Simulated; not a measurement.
This script for vertical spin-state energies of C2H5GeN, SMILES C#[C][GeH2][NH2] with the program's Python interface holds a mistake.

Script `spin_c2h5gen.py`:
```python
'''Gap between spin states of C2H5GeN at one geometry.'''

import warnings

import dft as az
from ase import Atoms

warnings.simplefilter('ignore', az.DeckWarning)

atoms = Atoms(['C', 'C', 'Ge', 'N', 'H', 'H', 'H', 'H', 'H'], positions=[
    (-0.0348, 1.0559, -2.0877),
    (0.1954, 0.6498, -1.0179),
    (0.609, -0.0506, 0.6703),
    (-0.6904, -1.0956, 1.3028),
    (-0.3293, 1.4871, -3.0678),
    (0.8916, 1.1284, 1.6743),
    (1.9493, -0.9149, 0.5705),
    (-1.575, -0.4812, 1.312),
    (-0.0348, 1.0559, -2.0877),
])
system = az.Crystal.molecule_from_ase(atoms)

calc = system.calculation().basis(gaussian='6-31G*').functional('r2scan')
found = {}
for unpaired in [0, 2, 4]:
    rep = calc.spin('collinear', total=unpaired).run(threads=1, pin='off').report
    s = unpaired / 2
    found[unpaired] = rep['free_energy_ev']
    print(f'2S+1 = {unpaired + 1}: E = {found[unpaired]:.5f} eV, <S^2> = {abs(rep["mean_field"]["state"]["spin_squared"]):.3f} (pure state {s * (s + 1):.2f})')
lowest = min(found, key=found.get)
for unpaired, e in found.items():
    print(f'multiplicity {unpaired + 1}: {96.485332 * (e - found[lowest]):.1f} kJ/mol above the lowest')
```

`python spin_c2h5gen.py` gives:
```text
Traceback (most recent call last):
  File "spin_c2h5gen.py", line 26, in <module>
    rep = calc.spin('collinear', total=unpaired).run(threads=1, pin='off').report
          ~~~~~~~~~~~~~~~~~~~~~~~~~~~~~~~~~~~~~~~~~~^^^^^^^^^^^^^^^^^^^^^^
  ...
dft.GaussianBasisError: two nuclei lie on one point
```
(Library frames cut from the traceback.)

What is wrong, and how is it mended?

Mended:

```diff
--- before
+++ after
@@ -18,3 +18,3 @@
     (-1.575, -0.4812, 1.312),
-    (-0.0348, 1.0559, -2.0877),
+    (-0.9271, -1.8252, 0.6264),
 ])
```

The mended script runs so:

`python spin_c2h5gen.py` gives:
```text
2S+1 = 1: E = -60150.92520 eV, <S^2> = 0.000 (pure state 0.00)
2S+1 = 3: E = -60145.47549 eV, <S^2> = 2.009 (pure state 2.00)
2S+1 = 5: E = -60139.96765 eV, <S^2> = 6.028 (pure state 6.00)
multiplicity 1: 0.0 kJ/mol above the lowest
multiplicity 3: 525.8 kJ/mol above the lowest
multiplicity 5: 1057.2 kJ/mol above the lowest
```

What to keep in mind:
- Total energies depend on the basis set; only differences at equal settings carry meaning.
- The geometry is a force-field or estimated start, not a minimum of this method, and the basis set is short of its limit. All parts are taken at fixed geometry, without zero-point energy.
- Finished in 84 s on 1 thread of Arm Neoverse V1, on a shared host, peak memory 0.33 GiB.

(Lines on the test bed's own set-up are left out of the output.)
